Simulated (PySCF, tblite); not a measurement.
# C₂₂H₂₆O₆S: electronic excitations, NMR shifts

Aim: compute the electronic excitations, NMR shifts of C₂₂H₂₆O₆S (`CC(C)(C)OC(=O)Oc1ccc(Sc2ccc(OC(=O)OC(C)(C)C)cc2)cc1`).

Computed with tblite 0.8.0 and PySCF 2.14.0 and routines of our own; the level stands in each step. Atoms count from 0.

## Step 1: The starting structure

55 atoms, charge 0, multiplicity 1; geometry from: force field, distance geometry or constructed start.

## Step 2: Optimising the geometry with GFN2-xTB

Job settings and geometry (Å):

```
{"job": {"kind": "relax", "xc": "GFN2-xTB", "basis": "xTB"}, "charge": 0, "multiplicity": 1}
C      6.854200    -2.373400     1.226800
C      7.087600    -1.704600    -0.138600
C      8.107300    -0.561500    -0.036200
C      7.639100    -2.760000    -1.108400
O      5.846500    -1.268100    -0.728700
C      5.080700    -0.320200    -0.132400
O      5.338000     0.244400     0.921400
O      3.976200    -0.109500    -0.929300
C      3.101600     0.843000    -0.416300
C      2.051200     0.438300     0.412100
C      1.151800     1.392000     0.886200
C      1.284400     2.737600     0.521600
S      0.153400     3.985500     1.127500
C     -1.424500     3.298100     0.664500
C     -2.398700     3.106100     1.658900
C     -3.645300     2.567500     1.335700
C     -3.907300     2.228000     0.005800
O     -5.164700     1.723500    -0.339200
C     -5.251200     0.351500    -0.210800
O     -4.360300    -0.405600     0.154900
O     -6.511000    -0.008400    -0.570900
C     -6.915500    -1.401700    -0.548000
C     -6.091500    -2.236600    -1.528700
C     -6.863600    -1.979600     0.871700
C     -8.378300    -1.388000    -1.012900
C     -2.975100     2.444000    -0.998100
C     -1.723800     2.982600    -0.665600
C      2.339600     3.125800    -0.317100
C      3.245100     2.176600    -0.800600
H      7.760800    -2.849800     1.608600
H      6.526200    -1.650200     1.982700
H      6.059400    -3.128400     1.156400
H      9.090500    -0.923200     0.257800
H      7.800400     0.193400     0.698900
H      8.196100    -0.041000    -1.002500
H      8.592200    -3.178100    -0.758500
H      6.925900    -3.587800    -1.229700
H      7.793100    -2.333300    -2.102400
H      1.940400    -0.608600     0.686500
H      0.342800     1.079200     1.546700
H     -2.186100     3.357600     2.697700
H     -4.387600     2.411400     2.103600
H     -6.071100    -1.767700    -2.527400
H     -5.050500    -2.345800    -1.219300
H     -6.511000    -3.248900    -1.636900
H     -7.379900    -1.314300     1.574700
H     -5.829100    -2.074300     1.234300
H     -7.320400    -2.965300     0.923400
H     -8.991600    -0.769100    -0.351400
H     -8.805100    -2.397500    -1.036400
H     -8.466100    -0.960500    -2.012300
H     -3.191100     2.202000    -2.033700
H     -0.990300     3.146000    -1.449200
H      2.457900     4.165400    -0.609300
H      4.054000     2.476200    -1.456000
```

Started as:

```
$ OMP_NUM_THREADS=2 python large_run.py task.json out
```

The driver reads the jobs from task.json and runs them one after another.

What it wrote:

```text
step      E/eV     max force
  0   -2396.74064    2.554
  1   -2396.98149    1.836
  2   -2397.03253    1.153
  3   -2397.06706    0.297
  4   -2397.08647    0.215
  5   -2397.09840    0.266
  6   -2397.10684    0.212
  7   -2397.11389    0.226
  8   -2397.11907    0.334
  9   -2397.12384    0.172
 10   -2397.12888    0.126
 11   -2397.13306    0.161
 12   -2397.13602    0.128
 13   -2397.13893    0.103
 14   -2397.14197    0.101
 15   -2397.14526    0.172
 16   -2397.14820    0.201
 17   -2397.15050    0.146
 18   -2397.15229    0.082
 19   -2397.15383    0.076
 20   -2397.15512    0.089
 21   -2397.15623    0.087
 22   -2397.15739    0.056
 23   -2397.15885    0.080
 24   -2397.16054    0.087
 25   -2397.16207    0.086
 26   -2397.16319    0.069
 27   -2397.16401    0.057
 28   -2397.16476    0.053
 29   -2397.16558    0.068
 30   -2397.16657    0.076
 31   -2397.16784    0.074
 32   -2397.16938    0.077
 33   -2397.17086    0.061
 34   -2397.17192    0.065
 35   -2397.17264    0.060
 36   -2397.17334    0.048
 37   -2397.17413    0.061
 38   -2397.17494    0.043
 39   -2397.17565    0.039
 40   -2397.17636    0.043
 41   -2397.17722    0.076
 42   -2397.17822    0.081
 43   -2397.17922    0.060
 44   -2397.18017    0.064
 45   -2397.18119    0.068
 46   -2397.18237    0.062
 47   -2397.18369    0.088
 48   -2397.18514    0.103
 49   -2397.18678    0.096
 50   -2397.18866    0.082
 51   -2397.19054    0.072
 52   -2397.19212    0.055
 53   -2397.19344    0.067
 54   -2397.19485    0.096
 55   -2397.19640    0.099
 56   -2397.19781    0.070
 57   -2397.19881    0.052
 58   -2397.19961    0.054
 59   -2397.20048    0.067
 60   -2397.20191    0.066
 61   -2397.20367    0.072
 62   -2397.20547    0.083
 63   -2397.20706    0.072
 64   -2397.20834    0.067
 65   -2397.20941    0.057
 66   -2397.21049    0.050
 67   -2397.21169    0.060
 68   -2397.21306    0.069
 69   -2397.21452    0.073
 70   -2397.21621    0.075
 71   -2397.21803    0.075
 72   -2397.22001    0.073
 73   -2397.22151    0.065
 74   -2397.22296    0.056
 75   -2397.22390    0.040
 76   -2397.22452    0.040
 77   -2397.22496    0.036
 78   -2397.22542    0.035
 79   -2397.22591    0.038
 80   -2397.22643    0.037
 81   -2397.22695    0.041
 82   -2397.22760    0.043
 83   -2397.22851    0.063
 84   -2397.22962    0.060
 85   -2397.23064    0.053
 86   -2397.23144    0.041
 87   -2397.23222    0.061
 88   -2397.23316    0.078
 89   -2397.23420    0.064
 90   -2397.23517    0.054
 91   -2397.23598    0.064
 92   -2397.23675    0.068
 93   -2397.23751    0.068
 94   -2397.23832    0.049
 95   -2397.23920    0.042
 96   -2397.23992    0.062
 97   -2397.24087    0.075
 98   -2397.24169    0.057
 99   -2397.24241    0.041
100   -2397.24315    0.043
101   -2397.24400    0.069
102   -2397.24496    0.071
103   -2397.24600    0.063
104   -2397.24708    0.053
105   -2397.24808    0.046
106   -2397.24878    0.038
107   -2397.24921    0.026
108   -2397.24951    0.031
109   -2397.24979    0.031
110   -2397.25010    0.026
111   -2397.25036    0.032
112   -2397.25066    0.030
113   -2397.25104    0.032
114   -2397.25150    0.038
115   -2397.25196    0.041
116   -2397.25238    0.035
117   -2397.25282    0.040
118   -2397.25334    0.050
119   -2397.25389    0.036
120   -2397.25442    0.035
121   -2397.25492    0.035
122   -2397.25537    0.042
123   -2397.25573    0.036
124   -2397.25599    0.026
125   -2397.25624    0.025
126   -2397.25654    0.033
127   -2397.25687    0.032
128   -2397.25714    0.023
129   -2397.25736    0.027
130   -2397.25758    0.032
131   -2397.25785    0.036
132   -2397.25816    0.038
133   -2397.25846    0.033
134   -2397.25872    0.030
135   -2397.25894    0.030
136   -2397.25916    0.026
137   -2397.25937    0.022
138   -2397.25957    0.021
139   -2397.25976    0.026
140   -2397.25993    0.027
141   -2397.26009    0.021
142   -2397.26026    0.024
143   -2397.26048    0.029
144   -2397.26074    0.031
145   -2397.26099    0.025
146   -2397.26117    0.019
```

Step by step:

| step | energy from step 0 (eV) | largest force (eV/Å) |
| --- | --- | --- |
| 0 | 0.0000 | 2.5541 |
| 1 | -0.2409 | 1.8364 |
| 2 | -0.2919 | 1.1523 |
| 3 | -0.3264 | 0.2969 |
| 4 | -0.3458 | 0.2146 |
| 5 | -0.3578 | 0.2663 |
| 6 | -0.3662 | 0.2121 |
| 7 | -0.3733 | 0.2262 |
| 8 | -0.3784 | 0.3331 |
| 20 | -0.4145 | 0.0888 |
| 32 | -0.4287 | 0.0763 |
| 44 | -0.4395 | 0.0640 |
| 56 | -0.4572 | 0.0704 |
| 68 | -0.4724 | 0.0691 |
| 81 | -0.4863 | 0.0409 |
| 93 | -0.4969 | 0.0679 |
| 105 | -0.5074 | 0.0458 |
| 117 | -0.5122 | 0.0400 |
| 129 | -0.5167 | 0.0265 |
| 142 | -0.5196 | 0.0242 |
| 143 | -0.5198 | 0.0291 |
| 144 | -0.5201 | 0.0311 |
| 145 | -0.5204 | 0.0250 |
| 146 | -0.5205 | 0.0193 |

Close pairs (by a distance rule), those that changed most:

| bond | before (Å) | after (Å) | change (Å) |
| --- | --- | --- | --- |
| C18–O20 | 1.359 | 1.319 | -0.040 |
| O4–C5 | 1.357 | 1.321 | -0.036 |
| O17–C18 | 1.381 | 1.347 | -0.033 |
| C5–O7 | 1.378 | 1.345 | -0.033 |
| C18–O19 | 1.225 | 1.199 | -0.026 |
| C5–O6 | 1.223 | 1.198 | -0.025 |
| C25–C26 | 1.402 | 1.381 | -0.022 |
| C13–C14 | 1.405 | 1.389 | -0.016 |

The end geometry stands in the next job.

## Step 3: Electronic excitations: TDA CAM-B3LYP/def2-SVP

Job settings and geometry (Å):

```
{"job": {"kind": "uv", "basis": "def2-SVP", "grid": 1, "kgrid": 0, "vcut": 1.5, "nstates": 8, "ntriplets": 3, "tda": true, "delta": ["ip_vertical", "ea_vertical"], "pop": true, "xc": "CAM-B3LYP"}, "charge": 0, "multiplicity": 1}
C      6.921046    -2.283095     1.211110
C      7.134320    -1.694536    -0.182433
C      8.153732    -0.557878    -0.153166
C      7.565474    -2.779475    -1.168213
O      5.863121    -1.229929    -0.711546
C      5.190417    -0.273121    -0.098480
O      5.524650     0.377321     0.850088
O      4.010100    -0.156659    -0.733454
C      3.125884     0.825420    -0.299951
C      1.857065     0.427056     0.096133
C      0.926880     1.371529     0.482008
C      1.258031     2.719952     0.450246
S      0.119969     3.983922     0.957761
C     -1.468767     3.269544     0.610745
C     -2.503091     3.489967     1.511170
C     -3.754006     2.952958     1.274243
C     -3.965886     2.189287     0.136004
O     -5.226590     1.641639    -0.084801
C     -5.294761     0.297727    -0.154849
O     -4.374403    -0.437763     0.065780
O     -6.531671    -0.021624    -0.482431
C     -6.939300    -1.417772    -0.545572
C     -6.109388    -2.178190    -1.578468
C     -6.812487    -2.051877     0.838470
C     -8.403079    -1.349972    -0.977481
C     -2.944106     1.994598    -0.782757
C     -1.699710     2.546648    -0.552465
C      2.536496     3.113818     0.072188
C      3.474052     2.168257    -0.297338
H      7.849114    -2.715258     1.573562
H      6.599341    -1.509407     1.902936
H      6.159908    -3.059409     1.174239
H      9.117823    -0.946673     0.162101
H      7.840593     0.215218     0.542597
H      8.255778    -0.119983    -1.143620
H      8.505175    -3.218611    -0.847254
H      6.807363    -3.555770    -1.220857
H      7.690596    -2.353887    -2.159973
H      1.610336    -0.622815     0.105720
H     -0.052183     1.055450     0.807158
H     -2.319724     4.068985     2.402418
H     -4.562534     3.109098     1.970211
H     -6.178635    -1.692216    -2.549198
H     -5.066302    -2.217449    -1.277793
H     -6.487058    -3.193188    -1.665413
H     -7.394661    -1.485128     1.561599
H     -5.772933    -2.063994     1.154120
H     -7.180989    -3.073426     0.811505
H     -8.968735    -0.748151    -0.272070
H     -8.827218    -2.348880    -1.015140
H     -8.480606    -0.892384    -1.959655
H     -3.126714     1.412388    -1.672605
H     -0.905473     2.403161    -1.269154
H      2.790078     4.162765     0.068820
H      4.469557     2.466491    -0.585261
```

With the program's defaults for keys left out, this is: TDA CAM-B3LYP/def2-SVP, vertical, gas phase, core orbitals frozen in the response, virtual orbitals cut by energy.

What it wrote:

```text
start: PBE on a coarse grid of 45568 points
cycle   1  E = -1699.7895713832  dE =  4.404e+00  |g| = 1.707e+00  |ddm| = 9.164e+00
cycle   2  E = -1698.0743907504  dE =  1.715e+00  |g| = 3.365e+00  |ddm| = 4.590e+00
cycle   3  E = -1700.2264162449  dE = -2.152e+00  |g| = 9.158e-01  |ddm| = 3.484e+00
cycle   4  E = -1700.3950350452  dE = -1.686e-01  |g| = 2.104e-01  |ddm| = 1.011e+00
cycle   5  E = -1700.4012219221  dE = -6.187e-03  |g| = 1.050e-01  |ddm| = 2.926e-01
cycle   6  E = -1700.4034546512  dE = -2.233e-03  |g| = 4.407e-02  |ddm| = 1.656e-01
cycle   7  E = -1700.4039566053  dE = -5.020e-04  |g| = 1.548e-02  |ddm| = 6.978e-02
cycle   8  E = -1700.4040175016  dE = -6.090e-05  |g| = 4.038e-03  |ddm| = 2.120e-02
final grid: 197043 points
cycle   9  E = -1701.8737205940  dE = -1.938e-02  |g| = 1.324e-01  |ddm| = 8.140e-01
cycle  10  E = -1701.8732853928  dE =  4.352e-04  |g| = 1.467e-01  |ddm| = 2.207e-01
cycle  11  E = -1701.8771344449  dE = -3.849e-03  |g| = 1.102e-02  |ddm| = 1.116e-01
cycle  12  E = -1701.8771536762  dE = -1.923e-05  |g| = 7.817e-03  |ddm| = 1.927e-02
cycle  13  E = -1701.8771682356  dE = -1.456e-05  |g| = 1.871e-03  |ddm| = 8.486e-03
cycle  14  E = -1701.8771677841  dE =  4.514e-07  |g| = 4.862e-04  |ddm| = 2.605e-03
cycle  15  E = -1701.8771670584  dE =  7.257e-07  |g| = 1.771e-04  |ddm| = 1.060e-03
cycle  16  E = -1701.8771692337  dE = -2.175e-06  |g| = 7.796e-05  |ddm| = 4.266e-04
converged SCF energy = -1701.8771692337
Vertical ionisation energy (delta-SCF) = 7.5086 eV   <S^2> = 0.770

Static polarisability (au): isotropic 268.117, principal 180.109 258.657 365.583

Singlet excitations
state   eV       nm        f      main configurations
  1   4.7265    262.3   0.17310   H->L 0.88
  2   4.9977    248.1   0.25685   H->L+1 0.76
  3   5.2002    238.4   0.01412   H->L+3 0.43, H->L+2 0.23, H-3->L 0.09
  4   5.3472    231.9   0.09400   H->L+2 0.49, H->L+3 0.24
  5   6.1836    200.5   0.07554   H-1->L 0.12, H-2->L 0.11, H->L+1 0.11
  6   6.3622    194.9   0.07016   H-1->L 0.13, H-2->L 0.11, H->L+2 0.11
  7   6.4637    191.8   0.04936   H->L+8 0.20, H->L+3 0.16, H-1->L+1 0.12
  8   6.5707    188.7   0.04140   H-1->L 0.31, H-1->L+1 0.17, H-3->L 0.08

Triplet excitations (Tamm-Dancoff, eV): 3.6504 3.8844 4.2421
```

Wall time 9.6 min (2 threads of Arm Neoverse N1, shared host); peak memory 1.6 GiB.

The orbitals next to the gap, with their largest atomic shares:

```
orbital     eV                         atoms
 HOMO−4  -9.60    O6 37 %, S12 12 %, O7 10 %
 HOMO−3  -8.93  C26 19 %, C15 18 %, C14 14 %
 HOMO−2  -8.70   C9 18 %, C27 18 %, C28 16 %
 HOMO−1  -8.55  C13 15 %, C16 14 %, C11 12 %
   HOMO  -7.03     S12 44 %, C8 9 %, C11 6 %
   LUMO   0.40  C13 15 %, C16 14 %, C26 14 %
 LUMO+1   0.65  C14 19 %, C25 19 %, C27 11 %
 LUMO+2   0.98   C11 15 %, C8 13 %, C27 13 %
 LUMO+3   1.06  C28 17 %, C10 17 %, C15 11 %
```

With each of the 8 states as a Gaussian band of 0.4 eV half-width at 1/e, the curve within the window shown has maxima at 250 nm (ε 17,000), 194 nm (ε 8,500) L/(mol cm). Beyond the last state computed it falls off for lack of states. The curve at chosen wavelengths:

(nm, ε (L/mol/cm)): (180, 2389), (185, 5126), (190, 7661), (194, 8497), (199, 7688), (204, 5670), (209, 3810), (214, 3072), (218, 3504), (223, 5190), (228, 7783), (233, 10797), (238, 13694), (242, 15562), (247, 16955), (252, 17087), (257, 16004), (262, 13996), (266, 12004), (271, 9385), (276, 6934), (281, 4860), (286, 3243), (290, 2271), (295, 1400), (300, 830)

Further results of this job:

```csv
property,computed
dipole moment (D),2.64
polarisability (Å³),39.73
HOMO–LUMO gap (eV),7.43
−ε(HOMO) (eV),7.03
```

(Continued in part 2 of 2.)
